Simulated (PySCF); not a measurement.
# Ways to converge the SCF of MgSb (quartet)

Do solver options change the result for MgSb (quartet), or only the number of cycles?

Method: each script names its method and basis; program: PySCF 2.14.0.

2 further runs of the same task are left out: 2 that didn't finish.

**1. Where the work starts**

MgSb (quartet): 2 atoms, charge 0, spin multiplicity 4.

Bond lengths: Mg1–Sb2 2.448 Å.

**2. The run that the others are compared with**

The input, input.py:

```python
from pyscf import gto, scf, mp

mol = gto.M(
    atom='Mg 0 0 0; Sb 0 0 2.448',
    basis='def2-svp',
    ecp={'Sb': 'def2-svp'},
    charge=0,
    spin=3,
    verbose=4,
)
mf = scf.UHF(mol)
mf.kernel()
mp.MP2(mf, frozen=5).kernel()
mf.dip_moment()
print('orbital energies (hartree):', [e[max(0, n-3):n+3].round(4) for e, n in zip(mf.mo_energy, mol.nelec)])
```

On the command line:

```console
python input.py
```

The log of this run is left out.

Base result: E(SCF) = -438.791599 Eh, 12 cycles, E(MP2) − E(SCF) = -0.09728 Eh, ⟨S²⟩ = 3.764, μ = 1.25 D (of the SCF density).

The bond length is a typed value, not an optimised one. The quartet is typed in the script; nothing here shows that it is the ground state.

**3. Damping 0.5**

Edit 1 changes damping: none → 0.5.

Changes to input.py since step 2:

```diff
@@ -11,2 +11,4 @@
 mf = scf.UHF(mol)
+mf.damp = 0.5
+mf.diis_start_cycle = 8
 mf.kernel()
```

On the command line:

```console
python input.py
```

The log of the run:

```text
PySCF version 2.14.0

[INPUT] verbose = 4
[INPUT] num. atoms = 2
[INPUT] num. electrons = 35
[INPUT] charge = 0
[INPUT] spin (= nelec alpha-beta = 2S) = 3
[INPUT] symmetry False subgroup None
[INPUT] Mole.unit = angstrom
[INPUT] Symbol           X                Y                Z      unit          X                Y                Z       unit  Magmom
[INPUT]  1 Mg     0.000000000000   0.000000000000   0.000000000000 AA    0.000000000000   0.000000000000   0.000000000000 Bohr   0.0
[INPUT]  2 Sb     0.000000000000   0.000000000000   2.448000000000 AA    0.000000000000   0.000000000000   4.626049552935 Bohr   0.0

nuclear repulsion = 59.6621365252941
number of shells = 18
number of NR pGTOs = 97
number of NR cGTOs = 44
basis = def2-svp
ecp = {'Sb': 'def2-svp'}

******** <class 'pyscf.scf.uhf.UHF'> ********
method = UHF
initial guess = minao
damping factor = 0.5
level_shift factor = 0
DIIS = <class 'pyscf.scf.diis.CDIIS'>
diis_start_cycle = 8
diis_space = 8
diis_damp = 0
SCF conv_tol = 1e-09
SCF conv_tol_grad = None
SCF max_cycles = 50
direct_scf = True
direct_scf_tol = 1e-13
number electrons alpha = 19  beta = 16
Set gradient conv threshold to 3.16228e-05
init E= -413.039196439789
[... the frontier-level lines of each cycle are left out ...]

cycle= 1 E= -438.13303365945  delta_E= -25.1  |g|= 1.12  |ddm|= 6.75
cycle= 2 E= -438.641707447835  delta_E= -0.509  |g|= 0.531  |ddm|= 1.95
cycle= 3 E= -438.762197755566  delta_E= -0.12  |g|= 0.232  |ddm|= 0.73
cycle= 4 E= -438.783438402858  delta_E= -0.0212  |g|= 0.108  |ddm|= 0.285
cycle= 5 E= -438.787997303743  delta_E= -0.00456  |g|= 0.0571  |ddm|= 0.134
cycle= 6 E= -438.789586006121  delta_E= -0.00159  |g|= 0.0329  |ddm|= 0.0796
cycle= 7 E= -438.790373498725  delta_E= -0.000787  |g|= 0.0205  |ddm|= 0.0543
cycle= 8 E= -438.791156075297  delta_E= -0.000783  |g|= 0.00856  |ddm|= 0.0771
cycle= 9 E= -438.79142028047  delta_E= -0.000264  |g|= 0.00516  |ddm|= 0.0388
cycle= 10 E= -438.791577254097  delta_E= -0.000157  |g|= 0.0018  |ddm|= 0.0437
cycle= 11 E= -438.791592456881  delta_E= -1.52e-05  |g|= 0.00102  |ddm|= 0.0107
cycle= 12 E= -438.791598626868  delta_E= -6.17e-06  |g|= 0.000235  |ddm|= 0.0109
cycle= 13 E= -438.791598910792  delta_E= -2.84e-07  |g|= 4.58e-05  |ddm|= 0.00246
cycle= 14 E= -438.791598919638  delta_E= -8.85e-09  |g|= 1.4e-05  |ddm|= 0.00034
cycle= 15 E= -438.791598920584  delta_E= -9.46e-10  |g|= 3.39e-06  |ddm|= 0.000103
Extra cycle  E= -438.791598920608  delta_E= -2.33e-11  |g|= 1.65e-06  |ddm|= 1.44e-05
converged SCF energy = -438.791598920608  <S^2> = 3.7639159  2S+1 = 4.0069519

******** <class 'pyscf.mp.ump2.UMP2'> ********
nocc = (np.int64(14), np.int64(11)), nmo = (39, 39)
frozen orbitals 5
E(UMP2) = -438.88887578577  E_corr = -0.0972768651620607
E(SCS-UMP2) = -438.883161805514  E_corr = -0.0915628849064226
E_corr(same-spin) = -0.0290415614862117
E_corr(oppo-spin) = -0.0682353036758489
Dipole moment(X, Y, Z, Debye): -0.00000,  0.00000, -1.25376
orbital energies (hartree): [array([-0.326 , -0.326 , -0.241 ,  0.0442,  0.0442,  0.0839]), array([-1.5874, -0.5697, -0.2957,  0.0083,  0.0083,  0.0224])]
```

Run time: 0.91 s. Hardware: 1 thread, shared host.

Outcome: E(SCF) = -438.791599 Eh (no change), 15 cycles, E(MP2) − E(SCF) = -0.09728 Eh, ⟨S²⟩ = 3.764, μ = 1.25 D (of the SCF density).

The script also starts DIIS later, which adds to the count of cycles.

**4. Cycle limit 200**

Edit 2 changes cycle limit: 50 → 200.

Changes to input.py since step 2:

```diff
@@ -11,2 +11,3 @@
 mf = scf.UHF(mol)
+mf.max_cycle = 200
 mf.kernel()
```

On the command line:

```console
python input.py
```

The log of the run:

```text
[... 23 set-up lines left out, the same as in an earlier log ...]
damping factor = 0
[... 2 set-up lines left out, the same as in an earlier log ...]
diis_start_cycle = 1
[... 4 set-up lines left out, the same as in an earlier log ...]
SCF max_cycles = 200
[... 4 set-up lines left out, the same as in an earlier log ...]
init E= -413.039196439789
[... the frontier-level lines of each cycle are left out ...]

cycle= 1 E= -438.13303365945  delta_E= -25.1  |g|= 1.12  |ddm|= 6.75
cycle= 2 E= -438.677270141926  delta_E= -0.544  |g|= 0.464  |ddm|=  3.4
cycle= 3 E= -438.782604613464  delta_E= -0.105  |g|= 0.0525  |ddm|= 0.75
cycle= 4 E= -438.788927438257  delta_E= -0.00632  |g|= 0.0223  |ddm|= 0.213
cycle= 5 E= -438.791137818886  delta_E= -0.00221  |g|= 0.00839  |ddm|= 0.154
cycle= 6 E= -438.791497909872  delta_E= -0.00036  |g|= 0.0038  |ddm|= 0.0552
cycle= 7 E= -438.791579527303  delta_E= -8.16e-05  |g|= 0.00171  |ddm|= 0.0276
cycle= 8 E= -438.791597674274  delta_E= -1.81e-05  |g|= 0.000477  |ddm|= 0.0173
cycle= 9 E= -438.791598845022  delta_E= -1.17e-06  |g|= 0.000118  |ddm|= 0.00434
cycle= 10 E= -438.791598916104  delta_E= -7.11e-08  |g|= 3.35e-05  |ddm|= 0.00101
cycle= 11 E= -438.791598920238  delta_E= -4.13e-09  |g|= 9.04e-06  |ddm|= 0.000239
cycle= 12 E= -438.791598920589  delta_E= -3.52e-10  |g|= 2.95e-06  |ddm|= 6.53e-05
Extra cycle  E= -438.791598920609  delta_E= -1.98e-11  |g|= 1.55e-06  |ddm|= 1.49e-05
converged SCF energy = -438.791598920609  <S^2> = 3.7639157  2S+1 = 4.0069518

******** <class 'pyscf.mp.ump2.UMP2'> ********
nocc = (np.int64(14), np.int64(11)), nmo = (39, 39)
frozen orbitals 5
E(UMP2) = -438.888875825794  E_corr = -0.0972769051854469
E(SCS-UMP2) = -438.883161840439  E_corr = -0.0915629198299568
E_corr(same-spin) = -0.0290415766068225
E_corr(oppo-spin) = -0.0682353285786244
Dipole moment(X, Y, Z, Debye):  0.00000, -0.00000, -1.25376
orbital energies (hartree): [array([-0.326 , -0.326 , -0.241 ,  0.0442,  0.0442,  0.0839]), array([-1.5874, -0.5697, -0.2957,  0.0083,  0.0083,  0.0224])]
```

It took 0.88 s on 1 thread, shared host.

This run: E(SCF) = -438.791599 Eh (no change), 12 cycles, E(MP2) − E(SCF) = -0.09728 Eh, ⟨S²⟩ = 3.764, μ = 1.25 D (of the SCF density).

**5. Convergence threshold 1e-13 hartree**

Edit 3 changes convergence threshold: default → 1e-13 hartree.

Changes to input.py since step 2:

```diff
@@ -11,2 +11,3 @@
 mf = scf.UHF(mol)
+mf.conv_tol = 1e-13
 mf.kernel()
```

On the command line:

```console
python input.py
```

The log of the run:

```text
[... 29 set-up lines left out, the same as in an earlier log ...]
SCF conv_tol = 1e-13
[... 5 set-up lines left out, the same as in an earlier log ...]
Set gradient conv threshold to 3.16228e-07
init E= -413.039196439789
[... the frontier-level lines of each cycle are left out ...]

cycle= 1 E= -438.13303365945  delta_E= -25.1  |g|= 1.12  |ddm|= 6.75
cycle= 2 E= -438.677270141926  delta_E= -0.544  |g|= 0.464  |ddm|=  3.4
cycle= 3 E= -438.782604613464  delta_E= -0.105  |g|= 0.0525  |ddm|= 0.75
cycle= 4 E= -438.788927438257  delta_E= -0.00632  |g|= 0.0223  |ddm|= 0.213
cycle= 5 E= -438.791137818886  delta_E= -0.00221  |g|= 0.00839  |ddm|= 0.154
cycle= 6 E= -438.791497909872  delta_E= -0.00036  |g|= 0.0038  |ddm|= 0.0552
cycle= 7 E= -438.791579527303  delta_E= -8.16e-05  |g|= 0.00171  |ddm|= 0.0276
cycle= 8 E= -438.791597674274  delta_E= -1.81e-05  |g|= 0.000477  |ddm|= 0.0173
cycle= 9 E= -438.791598845022  delta_E= -1.17e-06  |g|= 0.000118  |ddm|= 0.00434
cycle= 10 E= -438.791598916104  delta_E= -7.11e-08  |g|= 3.35e-05  |ddm|= 0.00101
cycle= 11 E= -438.791598920238  delta_E= -4.13e-09  |g|= 9.04e-06  |ddm|= 0.000239
cycle= 12 E= -438.791598920589  delta_E= -3.52e-10  |g|= 2.95e-06  |ddm|= 6.53e-05
cycle= 13 E= -438.791598920615  delta_E= -2.6e-11  |g|= 9.28e-07  |ddm|= 2.41e-05
cycle= 14 E= -438.791598920618  delta_E= -2.73e-12  |g|= 1.69e-07  |ddm|= 8.04e-06
cycle= 15 E= -438.791598920618  delta_E= -3.41e-13  |g|= 4.74e-08  |ddm|= 1.27e-06
cycle= 16 E= -438.791598920618  delta_E=    0  |g|= 3.45e-08  |ddm|= 2.08e-07
Extra cycle  E= -438.791598920618  delta_E= 3.41e-13  |g|= 1.81e-08  |ddm|= 1.43e-07
converged SCF energy = -438.791598920618  <S^2> = 3.7639159  2S+1 = 4.0069519

******** <class 'pyscf.mp.ump2.UMP2'> ********
nocc = (np.int64(14), np.int64(11)), nmo = (39, 39)
frozen orbitals 5
E(UMP2) = -438.888875848536  E_corr = -0.0972769279184292
E(SCS-UMP2) = -438.88316185108  E_corr = -0.0915629304621371
E_corr(same-spin) = -0.0290415958153591
E_corr(oppo-spin) = -0.06823533210307
Dipole moment(X, Y, Z, Debye):  0.00000,  0.00000, -1.25378
orbital energies (hartree): [array([-0.326 , -0.326 , -0.241 ,  0.0442,  0.0442,  0.0839]), array([-1.5874, -0.5697, -0.2957,  0.0083,  0.0083,  0.0224])]
```

Wall time 0.89 s (1 thread, shared host).

Result: E(SCF) = -438.791599 Eh (no change), 16 cycles, E(MP2) − E(SCF) = -0.09728 Eh, ⟨S²⟩ = 3.764, μ = 1.25 D (of the SCF density).

**6. Initial guess atom**

Edit 4 changes initial guess: minao → atom.

Changes to input.py since step 2:

```diff
@@ -11,2 +11,3 @@
 mf = scf.UHF(mol)
+mf.init_guess = 'atom'
 mf.kernel()
```

On the command line:

```console
python input.py
```

The log of the run:

```text
[... 22 set-up lines left out, the same as in an earlier log ...]
initial guess = atom
[... 13 set-up lines left out, the same as in an earlier log ...]
Spherically averaged atomic HF for {'Sb', 'Mg'}
[... 1 set-up line left out, the same as in an earlier log ...]
******** <class 'pyscf.scf.atom_hf.AtomSphAverageRHF'> ********
method = AtomSphAverageRHF
[... 12 set-up lines left out, the same as in an earlier log ...]
atom = Mg
[... 1 set-up line left out, the same as in an earlier log ...]
Initial guess from minao.
init E= -199.521912648029
cycle= 1 E= -199.534689176873  delta_E= -0.0128  |g|=    0  |ddm|= 0.255
cycle= 2 E= -199.534798436465  delta_E= -0.000109  |g|=    0  |ddm|= 0.0755
cycle= 3 E= -199.53481066245  delta_E= -1.22e-05  |g|=    0  |ddm|= 0.0346
cycle= 4 E= -199.534810664456  delta_E= -2.01e-09  |g|=    0  |ddm|= 0.000415
cycle= 5 E= -199.534810664467  delta_E= -1.05e-11  |g|=    0  |ddm|= 3.04e-05
Extra cycle  E= -199.534810664466  delta_E= 1.71e-13  |g|=    0  |ddm|= 9.09e-08
Atomic HF for atom  Mg  converged. SCF energy = -199.534810664466

******** <class 'pyscf.scf.atom_hf.AtomSphAverageRHF'> ********
method = AtomSphAverageRHF
initial guess = minao
damping factor = 0
level_shift factor = 0
DIIS = <class 'pyscf.scf.diis.CDIIS'>
diis_start_cycle = 1
diis_space = 8
diis_damp = 0
SCF conv_tol = 1e-09
SCF conv_tol_grad = None
SCF max_cycles = 50
direct_scf = True
direct_scf_tol = 1e-13
atom = Sb
Set gradient conv threshold to 3.16228e-05
Initial guess from minao.
init E= -213.309652752471
cycle= 1 E= -238.557818651699  delta_E= -25.2  |g|=    0  |ddm|= 8.81
cycle= 2 E= -238.96159678112  delta_E= -0.404  |g|=    0  |ddm|= 2.97
cycle= 3 E= -238.991732182491  delta_E= -0.0301  |g|=    0  |ddm|= 0.467
cycle= 4 E= -238.991803828537  delta_E= -7.16e-05  |g|=    0  |ddm|= 0.0542
cycle= 5 E= -238.991807728972  delta_E= -3.9e-06  |g|=    0  |ddm|= 0.0143
cycle= 6 E= -238.991807741258  delta_E= -1.23e-08  |g|=    0  |ddm|= 0.000746
cycle= 7 E= -238.991807741261  delta_E= -2.27e-12  |g|=    0  |ddm|= 1.06e-05
Extra cycle  E= -238.991807741261  delta_E= 2.84e-14  |g|=    0  |ddm|= 1.43e-07
Atomic HF for atom  Sb  converged. SCF energy = -238.991807741261

init E= -438.887206914939
[... the frontier-level lines of each cycle are left out ...]

cycle= 1 E= -438.768262579112  delta_E= 0.119  |g|= 0.0945  |ddm|= 1.21
cycle= 2 E= -438.784260775965  delta_E= -0.016  |g|= 0.0392  |ddm|= 0.34
cycle= 3 E= -438.788948040169  delta_E= -0.00469  |g|= 0.0199  |ddm|= 0.194
cycle= 4 E= -438.790718836703  delta_E= -0.00177  |g|= 0.0107  |ddm|= 0.114
cycle= 5 E= -438.791412205443  delta_E= -0.000693  |g|= 0.00506  |ddm|= 0.0813
cycle= 6 E= -438.791569602552  delta_E= -0.000157  |g|= 0.00222  |ddm|= 0.0414
cycle= 7 E= -438.791597786702  delta_E= -2.82e-05  |g|= 0.000522  |ddm|= 0.0224
cycle= 8 E= -438.79159883568  delta_E= -1.05e-06  |g|= 0.000139  |ddm|= 0.00368
cycle= 9 E= -438.791598915373  delta_E= -7.97e-08  |g|= 3.41e-05  |ddm|= 0.00101
cycle= 10 E= -438.791598920423  delta_E= -5.05e-09  |g|= 6.75e-06  |ddm|= 0.000289
cycle= 11 E= -438.791598920605  delta_E= -1.82e-10  |g|= 2.04e-06  |ddm|= 6.82e-05
Extra cycle  E= -438.791598920614  delta_E= -8.98e-12  |g|= 1.03e-06  |ddm|= 9.74e-06
converged SCF energy = -438.791598920614  <S^2> = 3.7639157  2S+1 = 4.0069518

******** <class 'pyscf.mp.ump2.UMP2'> ********
nocc = (np.int64(14), np.int64(11)), nmo = (39, 39)
frozen orbitals 5
E(UMP2) = -438.888875779316  E_corr = -0.0972768587021581
E(SCS-UMP2) = -438.883161777886  E_corr = -0.0915628572716196
E_corr(same-spin) = -0.0290415844280424
E_corr(oppo-spin) = -0.0682352742741157
Dipole moment(X, Y, Z, Debye): -0.00000,  0.00000, -1.25377
orbital energies (hartree): [array([-0.326 , -0.326 , -0.241 ,  0.0442,  0.0442,  0.0839]), array([-1.5874, -0.5697, -0.2957,  0.0083,  0.0083,  0.0224])]
```

Run time: 0.93 s. Hardware: 1 thread, shared host.

Result: E(SCF) = -438.791599 Eh (no change), 11 cycles, E(MP2) − E(SCF) = -0.09728 Eh, ⟨S²⟩ = 3.764, μ = 1.25 D (of the SCF density).

**7. Side by side**

```tsv
run	E(SCF) (hartree)	from base (eV)	cycles	gap, α spin (eV)	SCF dipole (D)	after the SCF
base	-438.791599	0	12	7.76	1.25	MP2 correlation -2.647 eV, core frozen
damping 0.5	-438.791599	0.0000	15	7.76	1.25	MP2 correlation -2.647 eV, core frozen
cycle limit 200	-438.791599	0.0000	12	7.76	1.25	MP2 correlation -2.647 eV, core frozen
convergence threshold 1e-13 hartree	-438.791599	0.0000	16	7.76	1.25	MP2 correlation -2.647 eV, core frozen
initial guess atom	-438.791599	0.0000	11	7.76	1.25	MP2 correlation -2.647 eV, core frozen
```

Wall time on 1 thread, shared host, start-up included: base 0.94 s; damping 0.5 0.91 s; cycle limit 200 0.88 s; convergence threshold 1e-13 hartree 0.89 s; initial guess atom 0.93 s.

Distance from each run's final energy (log10 hartree) by cycle:

```tsv
run	cycle 1	cycle 2	cycle 3	cycle 5	cycle 8	cycle 12
base	-0.2	-0.9	-2.0	-3.3	-5.9	-10.7
damping 0.5	-0.2	-0.8	-1.5	-2.4	-3.4	-6.5
cycle limit 200	-0.2	-0.9	-2.0	-3.3	-5.9	-10.7
convergence threshold 1e-13 hartree	-0.2	-0.9	-2.0	-3.3	-5.9	-10.5
initial guess atom	-1.6	-2.1	-2.6	-3.7	-7.1	done
```

In words: With damping 0.5 or cycle limit 200 or convergence threshold 1e-13 hartree or initial guess atom the SCF ends at the base energy. The base needs 12 cycles and the run with damping 0.5 needs 15.
